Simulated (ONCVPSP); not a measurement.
# Cl: generating and testing an ONCV potential

Do these settings give a usable potential? It is generated, then checked for transferability, scattering, ghosts and hardness.

Program: ONCVPSP 4.0.1.1 (patched build). Reference atom: PBE, scalar-relativistic, spherical and spin-unpolarised. All values are calculated.

## (1) Settings

Typed settings, in words:

* element: chlorine (Cl, Z = 17)
* type: optimised norm-conserving Vanderbilt (ONCV)
* frozen core: [Ne]
* valence charge: 7
* reference configuration: 3s2 3p5
* partial waves: 3s: rc 1.02 bohr, ncon 5, nbas 10, qcut 5.3 1/bohr, local; 3p: rc 1.25 bohr, ncon 4, nbas 7, qcut 7.3 1/bohr, 2 projectors, debl 0.8 Ha; d scattering state at 0.35 Ha: rc 1.35 bohr, ncon 3, nbas 6, qcut 6.1 1/bohr, 1 projector
* local potential: the s channel
* core correction: not asked for

The outer shells as boxes (Hund's rule for the drawing; the calculation is spin-unpolarised):

```
[Ne] core
3s [↑↓]
3p [↑↓][↑↓][↑ ]
```

The nodes and maxima of the atom's own shells, from an earlier all-electron run, set the scale for the radii.

All-electron outer shells of the reference configuration (PBE, scalar-relativistic, ld1.x):

```
shell  level (eV)  outermost node (bohr)  outermost maximum (bohr)
   2s     -252.70                   0.12                      0.36
   2p     -191.63                      –                      0.30
   3s      -20.69                   0.55                      1.29
   3p       -8.59                   0.53                      1.43
```

## (2) Generating the potential

Contents of Cl.dat:

```
# ATOM AND REFERENCE CONFIGURATION
# atsym  z   nc   nv     iexc    psfile
  Cl 17.00    3    2        4      upf
#
#   n    l    f
    1    0    2.00
    2    0    2.00
    2    1    6.00
    3    0    2.00
    3    1    5.00
#
# PSEUDOPOTENTIAL AND OPTIMIZATION
# lmax
    2
#
#   l,   rc,      ep,       ncon, nbas, qcut
    0    1.02    0.00    5   10    5.30
    1    1.25    0.00    4    7    7.30
    2    1.35    0.35    3    6    6.10
#
# LOCAL POTENTIAL
# lloc, lpopt,  rc(5),   dvloc0
    0    5    1.02    0.00
#
# VANDERBILT-KLEINMAN-BYLANDER PROJECTORs
# l, nproj, debl
    0    0    1.30
    1    2    0.80
    2    1    1.60
#
# MODEL CORE CHARGE
# icmod, fcfact, rcfact
    0    0.00    0.00
#
# LOG DERIVATIVE ANALYSIS
# epsh1, epsh2, depsh
   -2.00    5.00    0.02
#
# OUTPUT GRID
# rlmax, drl
    6.00    0.01
#
# TEST CONFIGURATIONS
# ncnf
    4
# nvcnf
#   n    l    f
    2
    3    0    2.00
    3    1    4.00
#
    2
    3    0    2.00
    3    1    3.00
#
    2
    3    0    2.00
    3    1    2.00
#
    2
    3    0    2.00
    3    1    1.00
#
```

The run is started by

```
oncvpsp.x < Cl.dat > Cl.out
```

The output, Cl.out (without the consistency checks and plot data):

```text
ONCVPSP  (Optimized Norm-Conservinng Vanderbilt PSeudopotential)
scalar-relativistic version 4.0.1.1, modified

#   n    l    f        energy (Ha)
    1    0    2.00    -1.0110868E+02
    2    0    2.00    -9.2864454E+00
    2    1    6.00    -7.0422518E+00
    3    0    2.00    -7.6041725E-01
    3    1    5.00    -3.1586689E-01

Reference configufation results
  iterations    23
  all-electron total energy (Ha)   -4.61433302D+02

Begin loop to  construct optimized pseudo wave functions
and semi-local pseudopoentials for all angular momenta

Calculating optimized projector #   1

 for l=   0

    Fraction of norm inside rc  0.174044
    Optimizing pswf for qcut=   5.28 a_B^-1,  ecut=  13.96 Ha
    Residual kinetic energy error=  1.41D-02 Ha

    Energy error per electron        Cutoff
         Ha          eV             Ha
         0.01000     0.27211       41.47
         0.00100     0.02721      256.50
         0.00010     0.00272      295.26
         0.00001     0.00027      324.51

   Wellstate for l =  1  n =  4
     eigenvalue =   0.4841
     asymptotic potential =   0.9841
     half-point radius =  4.7174

Calculating optimized projector #   1

 for l=   1

    Fraction of norm inside rc  0.235196
    Optimizing pswf for qcut=   7.28 a_B^-1,  ecut=  26.53 Ha
    Residual kinetic energy error=  2.38D-05 Ha

    Energy error per electron        Cutoff
         Ha          eV             Ha
         0.01000     0.27211        5.28
         0.00100     0.02721       12.38
         0.00010     0.00272       19.47
         0.00001     0.00027       78.39

Calculating optimized projector #   2

 for l=   1

    Fraction of norm inside rc  0.084760
    Optimizing pswf for qcut=   7.28 a_B^-1,  ecut=  26.53 Ha
    Residual kinetic energy error=  3.91D-04 Ha

    Energy error per electron        Cutoff
         Ha          eV             Ha
         0.01000     0.27211        5.01
         0.00100     0.02721        7.84
         0.00010     0.00272       66.32
         0.00001     0.00027      122.84

   Wellstate for l =  2  n =  3
     eigenvalue =   0.3500
     asymptotic potential =   0.8500
     half-point radius =  3.6816

Calculating optimized projector #   1

 for l=   2

    Fraction of norm inside rc  0.187537
    Optimizing pswf for qcut=   6.09 a_B^-1,  ecut=  18.55 Ha
    Residual kinetic energy error=  4.27D-03 Ha

    Energy error per electron        Cutoff
         Ha          eV             Ha
         0.01000     0.27211       15.83
         0.00100     0.02721       38.88
         0.00010     0.00272       77.19

Construct Vanderbilt / Kleinmman-Bylander projectors

B matrix Hermiticity error, ll=   1
   1   2    3.4005E-05

  Orthonormal projector coefficients  1.0624E+02 -6.7532E+00

Pseudoatom total energy  -14.921356

Diagnostic tests using Vanderbilt-Kleinman-Bylander pseudopotentials
  1 or more projectors used as specified by nproj input data

   l    rcore       rmatch      e in        delta e   norm test  slope test

   0   1.0228016   1.0538560  -0.7604173   0.0000014   1.0000082   1.0000005

   1   1.2534953   1.2915542  -0.3158669   0.0000031   1.0000410   1.0000149
   1   1.2534953   1.2915542   0.4841331   0.0000155   1.0001483   1.0001483

   2   1.3548664   1.3960031   0.3500000  -0.0003449   1.0000001   1.0000001

 Testing for bound ghosts
   n   l    E NL Schr. Eq   E Basis Diag.   E Cutoff

   2   1       -0.315864       -0.275235    140.21

 Testing for highly-localized positive-energy ghosts
       l    <radius>/rc     E Basis Diag.   E Cutoff

       1        0.349612       49.603018    140.21  WARNING - GHOST(+)

       1        0.368425       89.779594    140.21  WARNING - GHOST(+)

       1        0.619390      182.759858    140.21  WARNING - GHOST(+)

Test configuration 0

   n   l     f        eae           eps        diff
   1   0  2.0000 -101.10868280
   2   0  2.0000   -9.28644538
   2   1  6.0000   -7.04225176
   3   0  2.0000   -0.76041725   -0.76041582    1.43D-06
   3   1  5.0000   -0.31586689   -0.31586383    3.06D-06

    Total energies and differences
      AE_ref= -4.61433302D+02  AE_tst= -4.61433302D+02  dif=  0.00D+00
      PS_ref= -1.49213557D+01  PS_tst= -1.49213557D+01  dif=  0.00D+00
      PSP excitation error=  0.00D+00

Test configuration 1

   n   l     f        eae           eps        diff
   1   0  2.0000 -101.58997250
   2   0  2.0000   -9.75782389
   2   1  6.0000   -7.51474620
   3   0  2.0000   -1.17943899   -1.17930497    1.34D-04
   3   1  4.0000   -0.71388463   -0.71367919    2.05D-04

    Total energies and differences
      AE_ref= -4.61433302D+02  AE_tst= -4.60923400D+02  dif=  5.10D-01
      PS_ref= -1.49213557D+01  PS_tst= -1.44114823D+01  dif=  5.10D-01
      PSP excitation error=  2.95D-05

Test configuration 2

   n   l     f        eae           eps        diff
   1   0  2.0000 -102.16287788
   2   0  2.0000  -10.31132582
   2   1  6.0000   -8.07035097
   3   0  2.0000   -1.65066312   -1.64995818    7.05D-04
   3   1  3.0000   -1.16439521   -1.16339028    1.00D-03

    Total energies and differences
      AE_ref= -4.61433302D+02  AE_tst= -4.59988241D+02  dif=  1.45D+00
      PS_ref= -1.49213557D+01  PS_tst= -1.34767867D+01  dif=  1.44D+00
      PSP excitation error=  4.93D-04

Test configuration 3

   n   l     f        eae           eps        diff
   1   0  2.0000 -102.81896836
   2   0  2.0000  -10.93703232
   2   1  6.0000   -8.69929363
   3   0  2.0000   -2.16371979   -2.16160240    2.12D-03
   3   1  2.0000   -1.65791535   -1.65494492    2.97D-03

    Total energies and differences
      AE_ref= -4.61433302D+02  AE_tst= -4.58580469D+02  dif=  2.85D+00
      PS_ref= -1.49213557D+01  PS_tst= -1.20707764D+01  dif=  2.85D+00
      PSP excitation error=  2.25D-03

Test configuration 4

   n   l     f        eae           eps        diff
   1   0  2.0000 -103.55345251
   2   0  2.0000  -11.62888412
   2   1  6.0000   -9.39564964
   3   0  2.0000   -2.71129017   -2.70629621    4.99D-03
   3   1  1.0000   -2.18760453   -2.18064210    6.96D-03

    Total energies and differences
      AE_ref= -4.61433302D+02  AE_tst= -4.56660580D+02  dif=  4.77D+00
      PS_ref= -1.49213557D+01  PS_tst= -1.01555065D+01  dif=  4.77D+00
      PSP excitation error=  6.87D-03
```

It took 3 s on 1 thread of Neoverse-N1, shared host.

All-electron and pseudo partial waves u(r) = r·R(r), from the program's wave files:

```csv
r (bohr),3p AE,3p PS
0.068,-0.1162,0.0045
0.135,-0.2659,0.0174
0.202,-0.3477,0.0387
0.270,-0.3541,0.0682
0.338,-0.3009,0.1053
0.405,-0.2110,0.1489
0.473,-0.0991,0.1993
0.540,0.0188,0.2541
0.608,0.1376,0.3134
0.675,0.2483,0.3737
0.742,0.3493,0.4340
0.810,0.4404,0.4934
0.878,0.5196,0.5497
0.945,0.5860,0.6010
1.013,0.6418,0.6478
1.080,0.6859,0.6876
1.148,0.7205,0.7208
1.215,0.7456,0.7455
1.283,0.7628,0.7628
1.350,0.7726,0.7726
1.418,0.7764,0.7763
1.485,0.7748,0.7748
1.553,0.7687,0.7687
1.620,0.7590,0.7590
1.688,0.7461,0.7461
1.755,0.7308,0.7308
```

## (3) The configuration tests of the same run

Excitation and ionisation energies from 3s2 3p5, with the error of the potential.

| valence configuration | charge | ΔE all-electron (eV) | error AE − PS (meV) |
| --- | --- | --- | --- |
| 3s2 3p4 | +1 | 13.875 | +0.8 |
| 3s2 3p3 | +2 | 39.322 | +13 |
| 3s2 3p2 | +3 | 77.629 | +61 |
| 3s2 3p1 | +4 | 129.872 | +187 |

## (4) Does it scatter like the atom?

Taken from the files of the generation run. The phase is arctan(r·R′/R) of the radial function R, unwrapped, with energies in Ha. A pole is an energy at which the radial function vanishes at the test radius. The pseudo phase is shifted by a multiple of π to meet the all-electron one at the reference energy. Levels narrower than the energy grid can be missing from the poles. The last column is the largest difference on the grid between −0.5 and +0.5 Ha.

| channel | radius (bohr) | reference (Ha) | poles AE | poles PS | window around the reference with phases within 0.05 rad (Ha) | largest difference near zero (rad) |
| --- | --- | --- | --- | --- | --- | --- |
| s | 1.04 | -0.76 | none | none | below 1.5 | 0.021 |
| p | 1.27 | -0.32 | 4.31 | 4.21 | the whole range | 0.000 |
| d | 1.37 | 0.35 | 3.25 | 3.54 | below 4.0 | 0.004 |

Phases (rad) along the scan:

```csv
E (Ha),s AE,s PS,p AE,p PS
-1.98,0.522,0.503,0.682,0.681
-1.62,0.371,0.359,0.499,0.498
-1.26,0.194,0.189,0.251,0.251
-0.90,-0.004,-0.004,-0.057,-0.057
-0.54,-0.210,-0.211,-0.381,-0.381
-0.18,-0.409,-0.415,-0.663,-0.663
0.18,-0.586,-0.602,-0.880,-0.880
0.54,-0.737,-0.763,-1.038,-1.038
0.90,-0.862,-0.897,-1.155,-1.155
1.26,-0.965,-1.009,-1.243,-1.243
1.62,-1.049,-1.100,-1.311,-1.311
1.98,-1.118,-1.176,-1.365,-1.365
2.34,-1.176,-1.241,-1.410,-1.411
2.70,-1.225,-1.296,-1.448,-1.449
3.06,-1.266,-1.343,-1.480,-1.482
3.42,-1.302,-1.385,-1.509,-1.512
3.78,-1.334,-1.423,-1.536,-1.540
4.14,-1.362,-1.458,-1.560,-1.566
4.50,-1.386,-1.490,-1.583,-1.591
4.86,-1.409,-1.521,-1.605,-1.617
```

## (5) Plane-wave cutoff and ghosts

Read off the output, the cutoffs (Ha) at which the residual kinetic energy of the hardest occupied pseudo-wave falls to 1 and 0.1 mHa per electron: 256 Ha and 295 Ha.

The program's own ghost test: no bound ghost flagged; GHOST(+) flagged for p at 1349.8 eV, p at 2443.0 eV, p at 4973.1 eV.

Cutoff (Ha) at which the first wave of each channel reaches a given error (Ha per electron):

```csv
error,s,p,d
1.0e-02,41.5,5.3,15.8
3.2e-03,166.6,6.6,19.8
1.0e-03,256.5,12.4,38.9
3.2e-04,278.9,16.5,66.6
1.0e-04,295.3,19.5,77.2
3.2e-05,308.8,23.2,107.6
```

## (6) Summary of results

| quantity | value |
| --- | --- |
| cutoffs for 1 and 0.1 mHa per electron, occupied waves | 256 Ha and 295 Ha |
| bound ghosts | none found |
| GHOST(+) flags | p at 1350 eV, p at 2443 eV (1 near or above the test basis's cutoff) |
| largest test error (AE − PS) | +187 meV, for 3s2 3p1 |
| largest phase difference near zero energy, channels read | 0.021 rad |

What this shows: The worst unpolarised test, 3s2 3p1, is off by 187 meV on 129.9 eV; by total energies transferability rates as fair for so large an energy. That test lies far up in energy; among those under 40 eV, nearer to bonding, the largest error is 13 meV. By its cutoff, 256 Ha for the looser tolerance, it is very hard. At the looser tolerance the 3s wave is the slowest; 3p needs 12 Ha. The program's ghost test flags no bound state. Near zero energy the phases of the channels with partial waves agree within 0.021 rad. The program also flags highly localised states, GHOST(+) (p).
